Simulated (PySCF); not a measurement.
# [SnH3]− (SMILES [H][Sn-]([H])[H]) at 4 levels

Aim: a comparison of 4 runs (B2PLYP/SBKJC, UMP2/SBKJC, CCSDT(Q)/SBKJC, CISD/SBKJC) of [SnH3]−. Input form: a Python script.

Program for the calculation: PySCF 2.14.0.

2 further runs of the same task are left out: 2 set aside as unsound or not needed.

## (1) Starting point

[SnH3]− has 4 atoms, charge -1, and is taken as a singlet. As SMILES, `[H][Sn-]([H])[H]`. The Sn1–H4 distance was set to 2.923 Å, away from the relaxed value. At this shape a bond of the SMILES string is far longer than usual.

Bond lengths: Sn1–H2 1.948 Å, Sn1–H3 1.948 Å. Angles: H2–Sn1–H3 93.3°.

## (2) The energy at B2PLYP/SBKJC (core potential) (run 1)

File job.py:

```python
from pyscf import gto, dft, mp

mol = gto.Mole()
mol.atom = '''
Sn       0.412690       0.710897       1.317297
H        2.056860       0.671567       0.273977
H       -0.367790       2.137677       0.245217
H       -0.844540      -1.404640      -0.259610
'''
mol.verbose = 3
mol.max_memory = 1860
mol.ecp = {'Sn': 'sbkjc'}
mol.spin = 0
mol.basis = 'sbkjc'
mol.charge = -1
mol.build()

myscf = dft.RKS(mol)
myscf.xc = '0.53*HF + 0.47*B88, 0.73*LYP'
myscf.conv_tol = 1e-10
myscf.grids.level = 5
myscf.kernel()
if not myscf.converged:
    myscf = myscf.newton().run(myscf.mo_coeff, myscf.mo_occ)

pt = mp.MP2(myscf).run()
e_tot = myscf.e_tot + 0.27 * pt.e_corr
print('PT2 part  %.8f' % (0.27 * pt.e_corr))
print('Final energy', e_tot)
```

On the command line:

```
$ OMP_NUM_THREADS=1 python job.py
```

The program printed:

```text
converged SCF energy = -5.0295708008781
E(RMP2) = -5.11605893491084  E_corr = -0.0864881340327399
E(SCS-RMP2) = -5.13033335850451  E_corr = -0.100762557626411
PT2 part  -0.02335180
Final energy -5.052922597066939
```

Wall time 1.6 s (1 thread of Arm Neoverse V1, shared host); peak memory 0.17 GiB.

## (3) The energy at UMP2/SBKJC (core potential) (run 2)

File start.xyz:

```xyz
4
H3Sn
Sn     0.412690     0.710897     1.317297
H      2.056860     0.671567     0.273977
H     -0.367790     2.137677     0.245217
H     -0.844540    -1.404640    -0.259610
```

File calc.py:

```python
from pyscf import gto, scf, mp

mol = gto.Mole()
mol.atom = 'start.xyz'
mol.max_memory = 1860
mol.charge = -1
mol.verbose = 4
mol.ecp = {'Sn': 'sbkjc'}
mol.basis = 'sbkjc'
mol.build()

mf = scf.UHF(mol)
mf.conv_tol = 1e-10
mf.kernel()
if not mf.converged:
    mf = mf.newton().run(mf.mo_coeff, mf.mo_occ)
for _ in range(3):
    mo, _, stable, _ = mf.stability(return_status=True)
    if stable:
        break
    mf.kernel(mf.make_rdm1(mo, mf.mo_occ))

pt = mp.MP2(mf).run()
e_tot = pt.e_tot
print('E = %.10f Eh' % e_tot)
```

On the command line:

```
$ OMP_NUM_THREADS=1 python calc.py
```

The program printed:

```text
PySCF version 2.14.0

[... 96 lines left out ...]
converged SCF energy = -4.89660314449878  <S^2> = 5.1185722e-12  2S+1 = 1
[... 76 lines left out ...]
converged SCF energy = -4.91090858410433  <S^2> = 0.64620756  2S+1 = 1.8933648
[... 3 lines left out ...]
******** <class 'pyscf.mp.ump2.UMP2'> ********
nocc = (np.int64(4), np.int64(4)), nmo = (14, 14)
E(UMP2) = -4.95480716669828  E_corr = -0.0438985825939569
E(SCS-UMP2) = -4.96136570102433  E_corr = -0.0504571169200003
E_corr(same-spin) = -0.00256290253009387
E_corr(oppo-spin) = -0.0413356800638631
E = -4.9548071667 Eh
```

Wall time 0.94 s (1 thread of Arm Neoverse V1, shared host); peak memory 0.13 GiB.

Run 3 isn't shown in full; the table further down has it.

## (4) The energy at CISD/SBKJC (core potential) (run 4)

File run.py:

```python
from pyscf import gto, scf, ci

mol = gto.Mole()
mol.atom = [
    ('Sn', (0.412690, 0.710897, 1.317297)),
    ('H', (2.056860, 0.671567, 0.273977)),
    ('H', (-0.367790, 2.137677, 0.245217)),
    ('H', (-0.844540, -1.404640, -0.259610)),
]
mol.charge = -1
mol.ecp = {'Sn': 'sbkjc'}
mol.verbose = 3
mol.basis = 'sbkjc'
mol.max_memory = 1860
mol.build()

myscf = scf.RHF(mol)
myscf.conv_tol = 1e-10
myscf.kernel()
if not myscf.converged:
    myscf = myscf.newton().run(myscf.mo_coeff, myscf.mo_occ)

cisd = ci.CISD(myscf)
cisd.kernel()
e_final = cisd.e_tot
print('Final energy', e_final)
```

On the command line:

```
$ OMP_NUM_THREADS=1 python run.py
```

The program printed:

```text
converged SCF energy = -4.89660314449892
E(RCISD) = -4.983955816426769  E_corr = -0.08735267192784946
Final energy -4.983955816426769
```

Wall time 0.74 s (1 thread of Arm Neoverse V1, shared host); peak memory 0.13 GiB.

## (5) Overview of the runs

| run | level | integration grid | follow instability | energy (Eh) | HOMO energy (eV) | LUMO energy (eV) | HOMO–LUMO gap (eV) | wall time |
| --- | --- | --- | --- | --- | --- | --- | --- | --- |
| 1 | B2PLYP/SBKJC (core potential) | 5 | – | -5.052923 | -1.22 | 4.44 | 5.65 | 1.6 s |
| 2 | UMP2/SBKJC (core potential) | – | yes | -4.954807 | -1.50 | 6.37 | 7.86 | 0.94 s |
| 3 | CCSDT(Q)/SBKJC (core potential) | – | – | -4.994004 | -2.39 | 6.00 | 8.40 | 1.4 s |
| 4 | CISD/SBKJC (core potential) | – | – | -4.983956 | -2.39 | 6.00 | 8.40 | 0.74 s |

## (6) What came out

| quantity | value |
| --- | --- |
| run 4: total energy | -4.98396 Eh |
| run 4: HOMO energy (Hartree–Fock orbitals) | -2.39 eV |
| run 4: LUMO energy (Hartree–Fock orbitals) | 6.00 eV |
| run 4: HOMO–LUMO gap (to an unbound level, set by the basis) | 8.40 eV |
| run 4: correlation energy | -87.4 mEh |

What this shows: Spin contamination of the reference: run 2 ⟨S²⟩ = 0.65. Where it is this large, the reference is a mixture of spin states, and values that rest on it are in doubt. All runs together took 4.7 s, the longest 1.6 s.
